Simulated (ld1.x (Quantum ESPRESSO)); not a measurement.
# A TM potential for Pm, from input to tests, part 2 of 2

Aim: build the potential from the settings below, then test how well it stands in for the atom: other configurations, scattering, ghost states and the plane-wave cutoff that it needs.

ld1.x (Quantum ESPRESSO) 7.5; PBEsol, scalar-relativistic. The steps go on from the part before.

## (3) Testing the new file in other configurations

File Pm.test.in:

```
 &input
   title='Pm', zed=61., rel=1, dft='PBESOL', iswitch=2,
   config='[Xe] 4f5 5d0 6s2 6p0'
 /
 &test
   file_pseudo='Pm.UPF', nconf=8,
   configts(1)='4f5 5d0 6s2 6p0',
   configts(2)='4f5 5d0 6s1 6p0',
   configts(3)='4f5 5d0 6s0 6p0',
   configts(4)='4f4 5d0 6s0 6p0',
   configts(5)='4f4 5d1 6s2 6p0',
   configts(6)='4f5 5d0.5 6s1.5 6p0',
   configts(7)='4f5 5d1 6s1 6p0',
   configts(8)='4f5 5d0 6s1 6p1'
 /
```

Command:

```sh
$ ld1.x < Pm.test.in > Pm.test.out
```

Pm.test.out, the pseudopotential blocks, each with the warnings that came before it:

```text
     ---------------------- Testing the pseudopotential ----------------------

     Pm
     scalar relativistic calculation

     atomic number is 61.00   valence charge is  7.00
     dft =PBESOL   lsd =0 sic =0 latt =0  beta=0.20 tr2=1.0E-14
     mesh =1259 r(mesh) = 100.89962 xmin = -7.00 dx = 0.01250

     n l     nl             e AE (Ry)        e PS (Ry)    De AE-PS (Ry)
     4 3     4F   1( 5.00)       -0.16088       -0.16078       -0.00011
     3 2     5D   1( 0.00)       -0.13369       -0.13369       -0.00000
     1 0     6S   1( 2.00)       -0.26167       -0.26167        0.00000
     2 1     6P   1( 0.00)       -0.08849       -0.08849        0.00000

     eps = 1.5E-15  iter =  9

     Etot =  -20033.942866 Ry,  -10016.971433 Ha, -272575.678672 eV
     Etotps =   -36.380646 Ry,     -18.190323 Ha,    -494.983899 eV

     Ekin =     130.272454 Ry,      65.136227 Ha,    1772.447035 eV
     Encl =     -48.448618 Ry,     -24.224309 Ha,    -659.177022 eV
     Ehrt =      28.203105 Ry,      14.101552 Ha,     383.722787 eV
     Ecxc =     -17.201572 Ry,      -8.600786 Ha,    -234.039310 eV
     (Ecc =      -7.973239 Ry,      -3.986620 Ha,    -108.481445 eV)
     Epseu=    -129.206015 Ry,     -64.603008 Ha,   -1757.937391 eV

     ---------------------- End of pseudopotential test ----------------------

     ---------------------- Testing the pseudopotential ----------------------

     Pm
     scalar relativistic calculation

     atomic number is 61.00   valence charge is  7.00
     dft =PBESOL   lsd =0 sic =0 latt =0  beta=0.20 tr2=1.0E-14
     mesh =1259 r(mesh) = 100.89962 xmin = -7.00 dx = 0.01250

     n l     nl             e AE (Ry)        e PS (Ry)    De AE-PS (Ry)
     4 3     4F   1( 5.00)       -0.60282       -0.59712       -0.00570  !
     3 2     5D   1( 0.00)       -0.53494       -0.53399       -0.00094
     1 0     6S   1( 1.00)       -0.61061       -0.61129        0.00068
     2 1     6P   1( 0.00)       -0.38535       -0.38510       -0.00025

     eps = 9.6E-16  iter = 13

     Etot =  -20033.509903 Ry,  -10016.754951 Ha, -272569.787911 eV
     Etotps =   -35.947488 Ry,     -17.973744 Ha,    -489.090493 eV
     dEtot_ae =       0.432963 Ry
     dEtot_ps =       0.433157 Ry,   Delta E=      -0.000194 Ry

     Ekin =     130.636372 Ry,      65.318186 Ha,    1777.398381 eV
     Encl =     -45.463928 Ry,     -22.731964 Ha,    -618.568259 eV
     Ehrt =      25.426461 Ry,      12.713231 Ha,     345.944629 eV
     Ecxc =     -16.934545 Ry,      -8.467273 Ha,    -230.406226 eV
     (Ecc =      -7.973239 Ry,      -3.986620 Ha,    -108.481445 eV)
     Epseu=    -129.611847 Ry,     -64.805924 Ha,   -1763.459018 eV

     ---------------------- End of pseudopotential test ----------------------

     Warning: n=4, l=3 expected 0 nodes, found 1
     ---------------------- Testing the pseudopotential ----------------------

     Pm
     scalar relativistic calculation

     atomic number is 61.00   valence charge is  7.00
     dft =PBESOL   lsd =0 sic =0 latt =0  beta=0.20 tr2=1.0E-14
     mesh =1259 r(mesh) = 100.89962 xmin = -7.00 dx = 0.01250

     n l     nl             e AE (Ry)        e PS (Ry)    De AE-PS (Ry)
     4 3     4F   1( 5.00)       -1.11842       -1.13021        0.01179  !
     3 2     5D   1( 0.00)       -0.99548       -1.00570        0.01022  !
     1 0     6S   1( 0.00)       -0.98657       -1.00374        0.01717  !
     2 1     6P   1( 0.00)       -0.70339       -0.71496        0.01157  !

     eps = 6.5E-15  iter = 10

     Etot =  -20032.713119 Ry,  -10016.356560 Ha, -272558.947124 eV
     Etotps =   -35.144459 Ry,     -17.572230 Ha,    -478.164731 eV
     dEtot_ae =       1.229746 Ry
     dEtot_ps =       1.236186 Ry,   Delta E=      -0.006440 Ry

     Ekin =     131.202553 Ry,      65.601276 Ha,    1785.101670 eV
     Encl =     -41.990014 Ry,     -20.995007 Ha,    -571.303238 eV
     Ehrt =      22.525334 Ry,      11.262667 Ha,     306.472787 eV
     Ecxc =     -16.628526 Ry,      -8.314263 Ha,    -226.242625 eV
     (Ecc =      -7.973239 Ry,      -3.986620 Ha,    -108.481445 eV)
     Epseu=    -130.253807 Ry,     -65.126903 Ha,   -1772.193324 eV

     ---------------------- End of pseudopotential test ----------------------

     Warning: n=1, l=0 expected 0 nodes, found 1
     Warning: n=3, l=2 expected 0 nodes, found 1
     ---------------------- Testing the pseudopotential ----------------------

     Pm
     scalar relativistic calculation

     atomic number is 61.00   valence charge is  7.00
     dft =PBESOL   lsd =0 sic =0 latt =0  beta=0.20 tr2=1.0E-14
     mesh =1259 r(mesh) = 100.89962 xmin = -7.00 dx = 0.01250

     n l     nl             e AE (Ry)        e PS (Ry)    De AE-PS (Ry)
     4 3     4F   1( 4.00)       -2.33017       -2.67834        0.34817  !
     3 2     5D   1( 0.00)       -1.78275       -1.86197        0.07923  !
     1 0     6S   1( 0.00)       -1.57768       -1.78687        0.20920  !
     2 1     6P   1( 0.00)       -1.21223       -1.27236        0.06013  !

     eps = 9.3E-17  iter =  7

     Etot =  -20031.005277 Ry,  -10015.502639 Ha, -272535.710750 eV
     Etotps =   -33.262437 Ry,     -16.631219 Ha,    -452.558512 eV
     dEtot_ae =       2.937588 Ry
     dEtot_ps =       3.118208 Ry,   Delta E=      -0.180620 Ry

     Ekin =     111.694671 Ry,      55.847336 Ha,    1519.683424 eV
     Encl =     -34.471064 Ry,     -17.235532 Ha,    -469.002714 eV
     Ehrt =      15.338719 Ry,       7.669360 Ha,     208.693910 eV
     Ecxc =     -14.997542 Ry,      -7.498771 Ha,    -204.051947 eV
     (Ecc =      -7.973239 Ry,      -3.986620 Ha,    -108.481445 eV)
     Epseu=    -110.827223 Ry,     -55.413611 Ha,   -1507.881184 eV

     ---------------------- End of pseudopotential test ----------------------

     BEWARE! Errors in PS-KS equations
     ---------------------- Testing the pseudopotential ----------------------

     Pm
     scalar relativistic calculation

     atomic number is 61.00   valence charge is  7.00
     dft =PBESOL   lsd =0 sic =0 latt =0  beta=0.20 tr2=1.0E-14
     mesh =1259 r(mesh) = 100.89962 xmin = -7.00 dx = 0.01250

     n l     nl             e AE (Ry)        e PS (Ry)    De AE-PS (Ry)
     4 3     4F   1( 4.00)       -0.55250       -0.16575       -0.38675  !
     3 2     5D   1( 1.00)       -0.20988       -0.07300       -0.13688  !
     1 0     6S   1( 2.00)       -0.29074       -0.29743        0.00669  !
     2 1     6P   1( 0.00)       -0.09722       -0.02916       -0.06805  !

     eps = 4.3E-28  iter =  7

     Etot =  -20033.762463 Ry,  -10016.881231 Ha, -272573.224170 eV
     Etotps =    -9.304097 Ry,      -4.652048 Ha,    -126.588687 eV
     dEtot_ae =       0.180403 Ry
     dEtot_ps =      27.076549 Ry,   Delta E=     -26.896146 Ry

     Ekin =      -1.330858 Ry,      -0.665429 Ha,     -18.107242 eV
     Encl =       0.000000 Ry,       0.000000 Ha,       0.000000 eV
     Ehrt =       0.000000 Ry,       0.000000 Ha,       0.000000 eV
     Ecxc =      -7.973239 Ry,      -3.986620 Ha,    -108.481445 eV
     (Ecc =      -7.973239 Ry,      -3.986620 Ha,    -108.481445 eV)

     ---------------------- End of pseudopotential test ----------------------

     ---------------------- Testing the pseudopotential ----------------------

     Pm
     scalar relativistic calculation

     atomic number is 61.00   valence charge is  7.00
     dft =PBESOL   lsd =0 sic =0 latt =0  beta=0.20 tr2=1.0E-14
     mesh =1259 r(mesh) = 100.89962 xmin = -7.00 dx = 0.01250

     n l     nl             e AE (Ry)        e PS (Ry)    De AE-PS (Ry)
     4 3     4F   1( 5.00)       -0.11708       -0.10623       -0.01085  !
     3 2     5D   1( 0.50)       -0.10807       -0.10664       -0.00143
     1 0     6S   1( 1.50)       -0.24536       -0.24599        0.00062
     2 1     6P   1( 0.00)       -0.08059       -0.08158        0.00099

     eps = 4.7E-15  iter = 15

     Etot =  -20033.876462 Ry,  -10016.938231 Ha, -272574.775213 eV
     Etotps =   -36.313674 Ry,     -18.156837 Ha,    -494.072703 eV
     dEtot_ae =       0.066403 Ry
     dEtot_ps =       0.066972 Ry,   Delta E=      -0.000569 Ry

     Ekin =     130.279617 Ry,      65.139809 Ha,    1772.544490 eV
     Encl =     -48.645096 Ry,     -24.322548 Ha,    -661.850252 eV
     Ehrt =      28.501110 Ry,      14.250555 Ha,     387.777354 eV
     Ecxc =     -17.270976 Ry,      -8.635488 Ha,    -234.983603 eV
     (Ecc =      -7.973239 Ry,      -3.986620 Ha,    -108.481445 eV)
     Epseu=    -129.178328 Ry,     -64.589164 Ha,   -1757.560692 eV

     ---------------------- End of pseudopotential test ----------------------

     ---------------------- Testing the pseudopotential ----------------------

     Pm
     scalar relativistic calculation

     atomic number is 61.00   valence charge is  7.00
     dft =PBESOL   lsd =0 sic =0 latt =0  beta=0.20 tr2=1.0E-14
     mesh =1259 r(mesh) = 100.89962 xmin = -7.00 dx = 0.01250

     n l     nl             e AE (Ry)        e PS (Ry)    De AE-PS (Ry)
     4 3     4F   1( 5.00)       -0.08307       -0.06459       -0.01848  !
     3 2     5D   1( 1.00)       -0.08883       -0.08712       -0.00171
     1 0     6S   1( 1.00)       -0.23271       -0.23448        0.00177
     2 1     6P   1( 0.00)       -0.07536       -0.07759        0.00223

     eps = 9.2E-15  iter = 14

     Etot =  -20033.806097 Ry,  -10016.903048 Ha, -272573.817836 eV
     Etotps =   -36.241865 Ry,     -18.120932 Ha,    -493.095687 eV
     dEtot_ae =       0.136769 Ry
     dEtot_ps =       0.138781 Ry,   Delta E=      -0.002012 Ry

     Ekin =     130.235226 Ry,      65.117613 Ha,    1771.940520 eV
     Encl =     -48.784578 Ry,     -24.392289 Ha,    -663.747998 eV
     Ehrt =      28.730201 Ry,      14.365100 Ha,     390.894293 eV
     Ecxc =     -17.326901 Ry,      -8.663451 Ha,    -235.744500 eV
     (Ecc =      -7.973239 Ry,      -3.986620 Ha,    -108.481445 eV)
     Epseu=    -129.095812 Ry,     -64.547906 Ha,   -1756.438003 eV

     ---------------------- End of pseudopotential test ----------------------

     ---------------------- Testing the pseudopotential ----------------------

     Pm
     scalar relativistic calculation

     atomic number is 61.00   valence charge is  7.00
     dft =PBESOL   lsd =0 sic =0 latt =0  beta=0.20 tr2=1.0E-14
     mesh =1259 r(mesh) = 100.89962 xmin = -7.00 dx = 0.01250

     n l     nl             e AE (Ry)        e PS (Ry)    De AE-PS (Ry)
     4 3     4F   1( 5.00)       -0.25162       -0.25509        0.00347
     3 2     5D   1( 0.00)       -0.20251       -0.20446        0.00195
     1 0     6S   1( 1.00)       -0.31148       -0.31222        0.00074
     2 1     6P   1( 1.00)       -0.13092       -0.13046       -0.00046

     eps = 9.9E-15  iter = 15

     Etot =  -20033.766071 Ry,  -10016.883036 Ha, -272573.273264 eV
     Etotps =   -36.203250 Ry,     -18.101625 Ha,    -492.570308 eV
     dEtot_ae =       0.176794 Ry
     dEtot_ps =       0.177396 Ry,   Delta E=      -0.000601 Ry

     Ekin =     130.649556 Ry,      65.324778 Ha,    1777.577763 eV
     Encl =     -47.884255 Ry,     -23.942128 Ha,    -651.498484 eV
     Ehrt =      27.623165 Ry,      13.811583 Ha,     375.832310 eV
     Ecxc =     -17.119143 Ry,      -8.559571 Ha,    -232.917805 eV
     (Ecc =      -7.973239 Ry,      -3.986620 Ha,    -108.481445 eV)
     Epseu=    -129.472573 Ry,     -64.736286 Ha,   -1761.564091 eV

     ---------------------- End of pseudopotential test ----------------------
```

1 test gave no usable energy difference (4f4 5d1 6s2 6p0).

The tests as a table, with energies relative to 4f5 5d0 6s2 6p0. A star marks tests that logged a warning.

| valence configuration | charge | ΔE all-electron (eV) | error AE − PS (meV) |
| --- | --- | --- | --- |
| 4f5 5d0 6s1 6p0 | +1 | 5.891 | -2.6 |
| 4f5 5d0 6s0 6p0 * | +2 | 16.732 | -88 |
| 4f4 5d0 6s0 6p0 * | +3 | 39.968 | -2457 |
| 4f5 5d0.5 6s1.5 6p0 | 0 | 0.903 | -7.7 |
| 4f5 5d1 6s1 6p0 | 0 | 1.861 | -27 |
| 4f5 5d0 6s1 6p1 | 0 | 2.405 | -8.2 |

## (4) Scattering by logarithmic derivatives

Taken from the files of the generation run. The phase is arctan(r·u′/u) with u = r·R, unwrapped, with energies in Ry. A pole is an energy at which the radial function vanishes at the test radius. The pseudo phase is shifted by a multiple of π to meet the all-electron one at the reference energy. Levels narrower than the energy grid can be missing from the poles. The last column is the largest difference on the grid between −1 and +1 Ry.

| channel | radius (bohr) | reference (Ry) | poles AE | poles PS | window around the reference with phases within 0.05 rad (Ry) | largest difference near zero (rad) |
| --- | --- | --- | --- | --- | --- | --- |
| s | 4.41 | -0.26 | 0.34, 3.40 | 0.25, 1.13, 4.30 | below 0.3 | 2.846 |
| p | 4.41 | -0.09 | -1.66, 0.95, 4.21 | 0.80, 2.77 | -1.6 to 0.9 | 0.048 |
| d | 4.41 | -0.13 | 0.05, 2.14 | 0.06, 2.96 | below 0.3 | 0.807 |
| f | 4.41 | -0.16 | -0.15, 1.55, 4.04 | -0.15, 2.42 | below 0.1 | 1.175 |

Phases (rad) along the scan:

| E (Ry) | s AE | s PS | d AE | d PS |
| --- | --- | --- | --- | --- |
| -2.00 | 1.388 | 1.387 | 1.407 | 1.407 |
| -1.52 | 1.349 | 1.348 | 1.380 | 1.382 |
| -1.04 | 1.268 | 1.265 | 1.335 | 1.338 |
| -0.56 | 0.935 | 0.928 | 1.212 | 1.220 |
| -0.08 | -1.244 | -1.252 | -1.253 | -1.250 |
| 0.40 | -1.591 | -1.676 | -1.852 | -1.793 |
| 0.88 | -1.735 | -4.580 | -2.997 | -2.190 |
| 1.36 | -2.025 | -4.774 | -4.465 | -3.979 |
| 1.84 | -3.971 | -4.893 | -4.655 | -4.503 |
| 2.32 | -4.526 | -5.223 | -4.741 | -4.631 |
| 2.80 | -4.642 | -7.267 | -4.822 | -4.695 |
| 3.28 | -4.700 | -7.688 | -4.986 | -4.743 |
| 3.76 | -4.745 | -7.791 | -6.498 | -4.791 |
| 4.24 | -4.793 | -7.848 | -7.628 | -4.865 |
| 4.72 | -4.870 | -7.900 | -7.762 | -5.077 |

## (5) Cutoff and ghost test in a Bessel basis

This step uses the generator's waves and projectors in a separate script. Basis: spherical Bessel functions vanishing at 20 bohr, q² up to the cutoff; potential fixed at the reference.

All-electron valence levels (Ry): 6s -0.2617, 5d -0.1337, 4f -0.1609, 6p -0.0885. The lowest levels of each channel (Ry) by cutoff; the last column sums, over occupied levels, occupation times the distance from the level at 400 Ry. A positive value at high cutoff is not a bound level.

| cutoff (Ry) | s #1 | d #1 | f #1 | p #1 | Σ f·Δε (mRy) |
| --- | --- | --- | --- | --- | --- |
| 8 | -0.2616 | -0.1040 | 0.0926 | -0.0884 | 1266.4 |
| 15 | -0.2617 | -0.1330 | 0.0926 | -0.0884 | 1266.2 |
| 25 | -0.2617 | -0.1336 | 0.0926 | -0.0884 | 1266.2 |
| 40 | -0.2617 | -0.1337 | 0.0926 | -0.0884 | 1266.2 |
| 55 | -0.2617 | -0.1337 | 0.0926 | -0.0884 | 1266.2 |
| 90 | -0.2617 | -0.1337 | 0.0926 | -0.0884 | 1266.2 |
| 120 | -0.2617 | -0.1337 | 0.0926 | -0.0884 | 1266.0 |
| 180 | -0.2617 | -0.1337 | 0.0426 | -0.0884 | 1016.2 |
| 260 | -0.2617 | -0.1337 | -0.1569 | -0.0884 | 18.9 |
| 300 | -0.2617 | -0.1337 | -0.1603 | -0.0884 | 1.8 |
| 400 | -0.2617 | -0.1337 | -0.1606 | -0.0884 | 0.0 |

The sum stays within 10 mRy from 300 Ry and within 1 mRy only somewhere over 300 Ry. The sum leaves out empty levels, which can need more. Ghost test: no level below the all-electron spectrum of its channel (s, d, f, p tested).

## (6) Summary of results

The summary covers parts 1 to 2.

| quantity | value |
| --- | --- |
| cutoffs for 10 and 1 mRy, occupied levels | 300 Ry and over 300 Ry |
| bound ghosts | none found |
| largest test error (AE − PS) | -2457 meV, for 4f4 5d0 6s0 6p0 (one of 3 tests with a warning) (1 test unsolved) |
| largest phase difference near zero energy, channels read | 2.846 rad |

In words: The worst unpolarised test, 4f4 5d0 6s0 6p0, is off by 2457 meV on 40.0 eV; by total energies transferability rates as poor. Of the tests 1 gave no usable energy difference, which is a warning in itself. By its cutoff, 300 Ry for the looser tolerance, it is very hard. The tighter tolerance needs over 300 Ry, and converged work needs a cutoff nearer that. The slowest occupied level is 4f: taken alone it needs 300 Ry to come within 1 mRy, against 6 Ry or less for 6s. The Bessel-basis test finds no level below the valence levels. Of the channels read, s scatters worst near zero energy, by up to 2.85 rad. A step near π is an extra or missing state, not a misfit of shape. The pseudo curves have a pole with no partner nearby in the atom's: s at 1.13 Ry. At positive energy that is a spurious or a displaced resonance. All of this concerns the isolated atom, not yet a solid.

The calculation behind this took 2.1 s (wall time) on one thread of Arm Neoverse V1. The machine was shared with other jobs.
